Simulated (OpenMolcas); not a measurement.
# GaBr (SMILES [Ga][Br]): a chain of runs

Aim: a single-point energy (singlet GaBr, HF/ANO-R0), then the energy (singlet GaBr, CASSCF(10,8)/ANO-R2), then a single-point energy (singlet GaBr, CASPT2(10,8)/ANO-R2), then a single-point energy (doublet GaBr+, CASPT2(9,8)/ANO-R2) of BrGa. 

Program for the calculation: OpenMolcas 26.06.

## 1. The system as given

GaBr has 2 atoms, charge 0, and is taken as a singlet. SMILES: `[Ga][Br]`. Geometry: relaxed at PBE0-D4/def2-TZVP.

Bond lengths: Ga1–Br2 2.374 Å.

## 2. A single-point energy at HF/ANO-R0 (sfX2C) (run 1)

File step1.inp:

```
>>> EXPORT MOLCAS_PRINT=2

&GATEWAY
  Coord
  2
  angstrom
  Ga       0.000000       0.000000       0.013830
  Br       0.000000       0.000000       2.388120
  Basis = ANO-R0
  Group = NoSym

&SEWARD

&SCF
  PrOrbitals = 1 1
```

The run is started by

```bash
$ export MOLCAS_MEM=1860
$ pymolcas step1.inp > step1.log
```

The program printed:

```text
--- Start Module: gateway ---
[...]
--- Stop Module: gateway /rc=_RC_ALL_IS_WELL_ ---
--- Start Module: seward ---
[...]
      Basis functions           36
--- Stop Module: seward /rc=_RC_ALL_IS_WELL_ ---
[...]
--- Start Module: scf ---
[...]
       Convergence after   8 Iterations
[...]
::    Total SCF energy                              -4546.7819065207
[...]
      Total spin, S                                     0.0000000000
[...]
      Total electronic charge=   66.000000
      Total            charge=   -0.000000
[...]
      Dipole Moment (debye):
      Origin of the operator (angstrom)=    0.0000    0.0000    1.2812
                   X=  4.7806E-13               Y=  8.0121E-14               Z= -1.9879E+00           Total=  1.9879E+00
      Quadrupole Moment (debye*angstrom):
[...]
--- Stop Module: scf /rc=_RC_ALL_IS_WELL_ ---
[...]
```

Run time: 3.6 s. Hardware: 1 thread of Arm Neoverse V1, shared host; peak memory 0.42 GiB.

## 3. A single-point energy at CASSCF(10,8)/ANO-R2 (sfX2C, RICD fitting) (run 2)

File step2.inp:

```
* BrGa CASSCF
&GATEWAY
Coord
2
angstrom
Ga       0.000000       0.000000       0.013830
Br       0.000000       0.000000       2.388120
Basis
ANO-R0
Group
NoSym
&SEWARD
&RASSCF
FileOrb
$CurrDir/step1.ScfOrb
Spin
1
Nactel
10 0 0
Inactive
28
Ras2
8
OrbListing
Nothing
>>> COPY $Project.RunFile RUNFIL1
>>> COPY $Project.RasOrb INPORB
&GATEWAY
Coord
2
angstrom
Ga       0.000000       0.000000       0.013830
Br       0.000000       0.000000       2.388120
Basis
ANO-R2
Group
NoSym
RICD
&SEWARD
>>> COPY $Project.RunFile RUNFIL2
&EXPBAS
&RASSCF
FileOrb
$Project.ExpOrb
Spin
1
Nactel
10 0 0
Inactive
28
Ras2
8
OrbListing
Nothing
OrbAppear
Compact
```

The run is started by

```bash
$ export MOLCAS_MEM=1860
$ pymolcas step2.inp > step2.log
```

The program printed:

```text
[...]
      Basis functions           36
[...]
      Number of active orbitals                  8
[...]
      Spin quantum number                      0.0
[...]
      Active orbitals                            8
[...]
      Number of CSFs                          1176
[...]
      Number of root(s) required                 1
[...]
      Convergence after  9 iterations
[...]
      printout of CI-coefficients larger than  0.05 for root  1
      energy=   -4546.819120
      conf/sym  11111111     Coeff  Weight
             1  22222000  -0.97001 0.94092
             3  22220200   0.10382 0.01078
             6  22220020   0.10382 0.01078
            10  22220002   0.07124 0.00508
           291  22uu2dd0  -0.05266 0.00277
      Natural orbitals and occupation numbers for root  1
      sym 1:   1.999626   1.980784   1.981820   1.981820   1.933599   0.043665   0.043665   0.035022
      ************************************************************************************************************************
      *                                                    Final results                                                     *
[...]
::    RASSCF root number  1 Total energy:  -4546.81912041
[...]
      Basis functions          135
[...]
      Convergence after 16 iterations
[...]
      Natural orbitals and occupation numbers for root  1
      sym 1:   1.999381   1.983597   1.995667   1.995667   1.917631   0.044136   0.044136   0.019784
      ************************************************************************************************************************
      *                                                    Final results                                                     *
[...]
::    RASSCF root number  1 Total energy:  -4546.88255273
[...]
      Total electronic charge=   66.000000
      Total            charge=   -0.000000
[...]
```

It took 53 s on 1 thread of Arm Neoverse V1, shared host; peak memory 0.42 GiB.

Run 3 isn't shown in full; the table further down has it.

## 4. The doublet cation: the energy at CASPT2(9,8)/ANO-R2 (sfX2C, RICD fitting, ipea shift 0.25 Eh, pt2 variant SS) (run 4)

File step4.input:

```
&GATEWAY
 Coord
 2
 angstrom
 Ga       0.000000       0.000000       0.013830
 Br       0.000000       0.000000       2.388120
 Basis
 ANO-R2
 Group
 NoSym
 RICD

&SEWARD

&RASSCF
 FileOrb
 $CurrDir/step2.RasOrb
 Spin
 2
 Nactel
 9 0 0
 Inactive
 28
 Ras2
 8
 OrbListing
 Nothing
 OrbAppear
 Compact

&CASPT2
 Imaginary
 0.2
```

The run is started by

```bash
$ export MOLCAS_MEM=1860
$ pymolcas step4.input > step4.log
```

The program printed:

```text
--- Start Module: gateway ---
[...]
--- Stop Module: gateway /rc=_RC_ALL_IS_WELL_ ---
[...]
      Basis functions          135
[...]
--- Start Module: rasscf ---
[...]
      Number of active orbitals                  8
[...]
      Spin quantum number                      0.5
[...]
      Active orbitals                            8
[...]
      Number of CSFs                          2352
[...]
      Number of root(s) required                 1
[...]
      Convergence after 17 iterations
[...]
      printout of CI-coefficients larger than  0.05 for root  1
      energy=   -4546.573655
      conf/sym  11111111     Coeff  Weight
             1  2222u000  -0.97657 0.95368
            46  2u22d00u   0.10073 0.01015
            49  2u22u00d   0.05885 0.00346
           226  2022u002  -0.06110 0.00373
      Natural orbitals and occupation numbers for root  1
      sym 1:   1.996521   1.960111   1.982979   1.982979   1.003142   0.019551   0.019551   0.035166
      ************************************************************************************************************************
      *                                                    Final results                                                     *
[...]
::    RASSCF root number  1 Total energy:  -4546.57365542
[...]
      Total electronic charge=   65.000000
      Total            charge=    1.000000
[...]
      Dipole Moment (debye):
      Origin of the operator (angstrom)=    0.0000    0.0000    1.2812
                   X=  7.4074E-13               Y=  1.9632E-13               Z= -5.0717E+00           Total=  5.0717E+00
      Center of Charge (angstrom)
[...]
--- Stop Module: rasscf /rc=_RC_ALL_IS_WELL_ ---
[...]
      E2 (Variational):          -0.1451099907
      Total energy:           -4546.7187654083
[...]
      Reference weight:           0.94749
[...]
::    CASPT2 Root  1     Total energy:  -4546.71876541
[...]
```

It took 55 s on 1 thread of Arm Neoverse V1, shared host; peak memory 0.36 GiB.

## 5. Overview of the runs

```csv
run,level,integral approximation,active rule,partner,energy (Eh),dipole moment (D) of the reference,wall time
1,HF/ANO-R0 (sfX2C),none,–,base,-4546.781907,1.99,3.6 s
2,"CASSCF(10,8)/ANO-R2 (sfX2C, RICD fitting)",RICD,frontier window,base,-4546.882553,2.57,53 s
3,"CASPT2(10,8)/ANO-R2 (sfX2C, RICD fitting, ipea shift 0.25 Eh, pt2 variant SS)",RICD,frontier window,base,-4547.065007,2.57,49 s
4,"CASPT2(9,8)/ANO-R2 (sfX2C, RICD fitting, ipea shift 0.25 Eh, pt2 variant SS)",RICD,frontier window,cation,–,–,55 s
```

## 6. What came out

| quantity | value |
| --- | --- |
| run 3, CASPT2(10,8)/ANO-R2: total energy | -4547.06501 Eh |
| run 3, CASPT2(10,8)/ANO-R2: dipole moment (CASSCF density) | 2.57 D |

What this shows: In run 1 the basis is minimal, so the values are rough. All runs together took 2.7 min, the longest 55 s. 1 of the 4 runs ended normally but are set aside, since settings or state are in doubt.
